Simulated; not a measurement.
# Alloy of ZnSe and BeSe (40 of 64 Zn sites exchanged), 128 atoms

Wanted: the relaxed alloy cell and its gap (PBEsol, HSE06 and r²SCAN).

Program: an electronic-structure code, PAW, plane waves. These are calculated values, not measurements.

### Step 1. Starting point

128 atoms (24 Zn, 40 Be, 64 Se); a = 15.049 Å, b = 15.049 Å, c = 15.049 Å, α = 60.00°, β = 60.00°, γ = 60.00°. All atoms were shaken off their sites by about 0.02 Å along each axis.

The runs, in order: (2) PBEsol cell relaxation at the single k point (½, ½, ½), on 1 × NVIDIA GB200 with 8 threads of Arm Neoverse-V2; (3) HSE06 single point at the Γ point alone, on 1 × NVIDIA GB200 with 8 threads of Arm Neoverse-V2; (4) r²SCAN single point at the Γ point alone, on 1 × NVIDIA GB200 with 8 threads of Arm Neoverse-V2.

### Step 2. PBEsol relaxation of the cell and the positions

File in.yaml:

```yaml
crystal:
  lattice:
    - [0.000000, 10.641102, 10.641102]
    - [10.641102, 0.000000, 10.641102]
    - [10.641102, 10.641102, 0.000000]
  atoms:
    - { symbol: Zn, position: [0.002613, 0.999423, 0.998670] }
    - { symbol: Zn, position: [0.251223, 0.246799, 0.251257] }
    - { symbol: Zn, position: [0.753696, 0.248922, 0.247770] }
    - { symbol: Zn, position: [0.250048, 0.750278, 0.251068] }
    - { symbol: Zn, position: [0.748697, 0.750202, 0.752283] }
    - { symbol: Zn, position: [0.997840, 0.002206, 0.250371] }
    - { symbol: Zn, position: [0.250567, 0.249020, 0.001328] }
    - { symbol: Zn, position: [0.249315, 0.751686, 0.000551] }
    - { symbol: Zn, position: [0.999438, 0.001738, 0.750101] }
    - { symbol: Zn, position: [0.499846, 0.000017, 0.749982] }
    - { symbol: Zn, position: [0.748647, 0.251878, 0.499206] }
    - { symbol: Zn, position: [0.999621, 0.502091, 0.750149] }
    - { symbol: Zn, position: [0.251186, 0.999816, 0.249181] }
    - { symbol: Zn, position: [0.497949, 0.249504, 0.999930] }
    - { symbol: Zn, position: [0.999488, 0.751005, 0.997759] }
    - { symbol: Zn, position: [0.751176, 0.496965, 0.751898] }
    - { symbol: Zn, position: [0.249243, 0.999051, 0.998554] }
    - { symbol: Zn, position: [0.749986, 0.999732, 0.999210] }
    - { symbol: Zn, position: [0.251160, 0.998921, 0.500200] }
    - { symbol: Zn, position: [0.748950, 0.499910, 0.001213] }
    - { symbol: Zn, position: [0.751979, 0.998635, 0.499289] }
    - { symbol: Zn, position: [0.497962, 0.749943, 0.250597] }
    - { symbol: Zn, position: [0.501023, 0.249686, 0.749684] }
    - { symbol: Zn, position: [0.499496, 0.749933, 0.751662] }
    - { symbol: Be, position: [0.500782, 0.998849, 0.998861] }
    - { symbol: Be, position: [0.999342, 0.501203, 0.000389] }
    - { symbol: Be, position: [0.998795, 0.000486, 0.500083] }
    - { symbol: Be, position: [0.499109, 0.496433, 0.001129] }
    - { symbol: Be, position: [0.501227, 0.997952, 0.502010] }
    - { symbol: Be, position: [0.997608, 0.502181, 0.499881] }
    - { symbol: Be, position: [0.251564, 0.249635, 0.745798] }
    - { symbol: Be, position: [0.497030, 0.502336, 0.499865] }
    - { symbol: Be, position: [0.752301, 0.747485, 0.248156] }
    - { symbol: Be, position: [0.748368, 0.250739, 0.750409] }
    - { symbol: Be, position: [0.253179, 0.750797, 0.745995] }
    - { symbol: Be, position: [0.501207, 0.002078, 0.249425] }
    - { symbol: Be, position: [0.751272, 0.250045, 0.996486] }
    - { symbol: Be, position: [0.999600, 0.499372, 0.250039] }
    - { symbol: Be, position: [0.249093, 0.249326, 0.502335] }
    - { symbol: Be, position: [0.499523, 0.499379, 0.249751] }
    - { symbol: Be, position: [0.752244, 0.752322, 0.998834] }
    - { symbol: Be, position: [0.251324, 0.746975, 0.500134] }
    - { symbol: Be, position: [0.502081, 0.496161, 0.750087] }
    - { symbol: Be, position: [0.748361, 0.750790, 0.497887] }
    - { symbol: Be, position: [0.999294, 0.249027, 0.001326] }
    - { symbol: Be, position: [0.750287, 0.999949, 0.249480] }
    - { symbol: Be, position: [0.001978, 0.248716, 0.497848] }
    - { symbol: Be, position: [0.249462, 0.499918, 0.250847] }
    - { symbol: Be, position: [0.498521, 0.747104, 0.001598] }
    - { symbol: Be, position: [0.251664, 0.999223, 0.748637] }
    - { symbol: Be, position: [0.500058, 0.250960, 0.500560] }
    - { symbol: Be, position: [0.748547, 0.498421, 0.251221] }
    - { symbol: Be, position: [0.750216, 0.999220, 0.751058] }
    - { symbol: Be, position: [0.000308, 0.747596, 0.501693] }
    - { symbol: Be, position: [0.251672, 0.500251, 0.749928] }
    - { symbol: Be, position: [0.498734, 0.751763, 0.498863] }
    - { symbol: Be, position: [0.996263, 0.251958, 0.250786] }
    - { symbol: Be, position: [0.249935, 0.502127, 0.001378] }
    - { symbol: Be, position: [0.498705, 0.249708, 0.250835] }
    - { symbol: Be, position: [0.002548, 0.748136, 0.249047] }
    - { symbol: Be, position: [0.002612, 0.250216, 0.750023] }
    - { symbol: Be, position: [0.246354, 0.504620, 0.500715] }
    - { symbol: Be, position: [0.748716, 0.498261, 0.502949] }
    - { symbol: Be, position: [0.999894, 0.747302, 0.752515] }
    - { symbol: Se, position: [0.061045, 0.062329, 0.062561] }
    - { symbol: Se, position: [0.563928, 0.062963, 0.059284] }
    - { symbol: Se, position: [0.061217, 0.563100, 0.062394] }
    - { symbol: Se, position: [0.061819, 0.058454, 0.564894] }
    - { symbol: Se, position: [0.313146, 0.312638, 0.311995] }
    - { symbol: Se, position: [0.560255, 0.565400, 0.063666] }
    - { symbol: Se, position: [0.563021, 0.061692, 0.562196] }
    - { symbol: Se, position: [0.813323, 0.311992, 0.313077] }
    - { symbol: Se, position: [0.064409, 0.560985, 0.561409] }
    - { symbol: Se, position: [0.315285, 0.811826, 0.311265] }
    - { symbol: Se, position: [0.314383, 0.313538, 0.810993] }
    - { symbol: Se, position: [0.563100, 0.563187, 0.560955] }
    - { symbol: Se, position: [0.811699, 0.815176, 0.312218] }
    - { symbol: Se, position: [0.813402, 0.312057, 0.813962] }
    - { symbol: Se, position: [0.315031, 0.812873, 0.813039] }
    - { symbol: Se, position: [0.812759, 0.811470, 0.810490] }
    - { symbol: Se, position: [0.065986, 0.060815, 0.311425] }
    - { symbol: Se, position: [0.312051, 0.310765, 0.063467] }
    - { symbol: Se, position: [0.561538, 0.062910, 0.311192] }
    - { symbol: Se, position: [0.812388, 0.312530, 0.063476] }
    - { symbol: Se, position: [0.065099, 0.561785, 0.310803] }
    - { symbol: Se, position: [0.309813, 0.814776, 0.065178] }
    - { symbol: Se, position: [0.063123, 0.061644, 0.813472] }
    - { symbol: Se, position: [0.311590, 0.312935, 0.561340] }
    - { symbol: Se, position: [0.564406, 0.560325, 0.313496] }
    - { symbol: Se, position: [0.815962, 0.811805, 0.061977] }
    - { symbol: Se, position: [0.560273, 0.066030, 0.814390] }
    - { symbol: Se, position: [0.814385, 0.312745, 0.557631] }
    - { symbol: Se, position: [0.060783, 0.564729, 0.812507] }
    - { symbol: Se, position: [0.310895, 0.814701, 0.561792] }
    - { symbol: Se, position: [0.561922, 0.561930, 0.815364] }
    - { symbol: Se, position: [0.814272, 0.810778, 0.562022] }
    - { symbol: Se, position: [0.063445, 0.313599, 0.062525] }
    - { symbol: Se, position: [0.312383, 0.060921, 0.312490] }
    - { symbol: Se, position: [0.564760, 0.310943, 0.063659] }
    - { symbol: Se, position: [0.812240, 0.064590, 0.310793] }
    - { symbol: Se, position: [0.065831, 0.810144, 0.062101] }
    - { symbol: Se, position: [0.060971, 0.312407, 0.564363] }
    - { symbol: Se, position: [0.311874, 0.562796, 0.311479] }
    - { symbol: Se, position: [0.562142, 0.812300, 0.062612] }
    - { symbol: Se, position: [0.312546, 0.062764, 0.812012] }
    - { symbol: Se, position: [0.561276, 0.312118, 0.562006] }
    - { symbol: Se, position: [0.813137, 0.562512, 0.315199] }
    - { symbol: Se, position: [0.811928, 0.063519, 0.810687] }
    - { symbol: Se, position: [0.063573, 0.810083, 0.565324] }
    - { symbol: Se, position: [0.312757, 0.563348, 0.812192] }
    - { symbol: Se, position: [0.563794, 0.812390, 0.560765] }
    - { symbol: Se, position: [0.811643, 0.560383, 0.814056] }
    - { symbol: Se, position: [0.314402, 0.062887, 0.060635] }
    - { symbol: Se, position: [0.814253, 0.061997, 0.062049] }
    - { symbol: Se, position: [0.060886, 0.315916, 0.314103] }
    - { symbol: Se, position: [0.313980, 0.561964, 0.063394] }
    - { symbol: Se, position: [0.313106, 0.061014, 0.563296] }
    - { symbol: Se, position: [0.560858, 0.310688, 0.315147] }
    - { symbol: Se, position: [0.812697, 0.563770, 0.062002] }
    - { symbol: Se, position: [0.810147, 0.065054, 0.561238] }
    - { symbol: Se, position: [0.064617, 0.810989, 0.312216] }
    - { symbol: Se, position: [0.063288, 0.312719, 0.811853] }
    - { symbol: Se, position: [0.310982, 0.563635, 0.561933] }
    - { symbol: Se, position: [0.562600, 0.812061, 0.312563] }
    - { symbol: Se, position: [0.562632, 0.310081, 0.814533] }
    - { symbol: Se, position: [0.816210, 0.561069, 0.561930] }
    - { symbol: Se, position: [0.061504, 0.814079, 0.810391] }
    - { symbol: Se, position: [0.560985, 0.813557, 0.811597] }
kpoints:
  mp_grid: { grid: [1, 1, 1], shift: [0.5, 0.5, 0.5] }
hamiltonian:
  xc: pbesol
scf:
  occupations: { method: fermi_dirac, width: 0.01 }
relax:
  f_tol: 0.03
  max_steps: 80
  escape_saddle: false
  adjacent_minimum: "off"
  cell: { fix: [shape] }
output:
  forces: true
  eigenvalues: true
  populations: true
```

On the command line:

```console
$ dft run in.yaml --threads 8 --pin off --max-ram 118750MiB --runs-dir r --events-out ev --progress --plain --backend cuda --devices 0, --max-vram 170GiB
```

Only the run's report was kept, not its log:

```csv
item,value
plane waves,47183
k points,1
bands,836
electrons,1392
SCF iterations of the last step,7
free energy (eV),-429598.4841
E at zero smearing (eV),-429598.4841
Fermi energy (eV),8.513
largest force (eV/Å),0.015 on atom 57
pressure (GPa),0.01
```

Wall time 10 s (1 × NVIDIA GB200 with 8 threads of Arm Neoverse-V2, shared host); peak host memory 2.5 GiB.

Step by step (solves on a freshly chosen basis count as rows, and their energies jump a little):

| accepted step | energy change (eV) | largest force component (eV/Å) | SCF cycles | pressure (GPa) |
| --- | --- | --- | --- | --- |
| 1 | 0.000 | 2.334 | 10 | 1.83 |
| 2 | -8.370 | 0.630 | 8 | 1.33 |
| 3 | -8.984 | 0.083 | 7 | -0.30 |
| 4 | -9.008 | 0.032 | 7 | 0.01 |
| 5 | -9.010 | 0.015 | 7 | 0.01 |
| 6 | -9.010 | 0.015 | 7 | 0.01 |

Largest shifts, less the median shift:

```csv
atom,shift (Å),dx,dy,dz
Se79,0.268,-0.017,-0.264,-0.044
Se80,0.267,0.130,0.182,0.147
Se81,0.243,0.237,-0.050,-0.011
Se92,0.238,0.180,0.107,0.113
Se75,0.238,-0.011,-0.234,-0.040
Se68,0.237,0.000,-0.212,0.106
Se125,0.223,0.000,-0.026,0.222
Se74,0.208,0.119,0.106,-0.133
```

|  | before | after | change |
| --- | --- | --- | --- |
| a (Å) | 15.049 | 15.045 | -0.03 % |
| b (Å) | 15.049 | 15.045 | -0.03 % |
| c (Å) | 15.049 | 15.045 | -0.03 % |
| volume (Å³/atom) | 18.827 | 18.812 | -0.08 % |

Bonds in the relaxed cell, counted within a distance cut:

```csv
pair,count,mean (Å),spread (Å),least,most
Be–Se,160,2.246,0.026,2.174,2.320
Se–Zn,96,2.408,0.014,2.373,2.435
```

Spacing of the frontier levels at the single k point (½, ½, ½): 3.01 eV (7.008 to 10.022 eV).

(Part 1 of 2 ends here.)
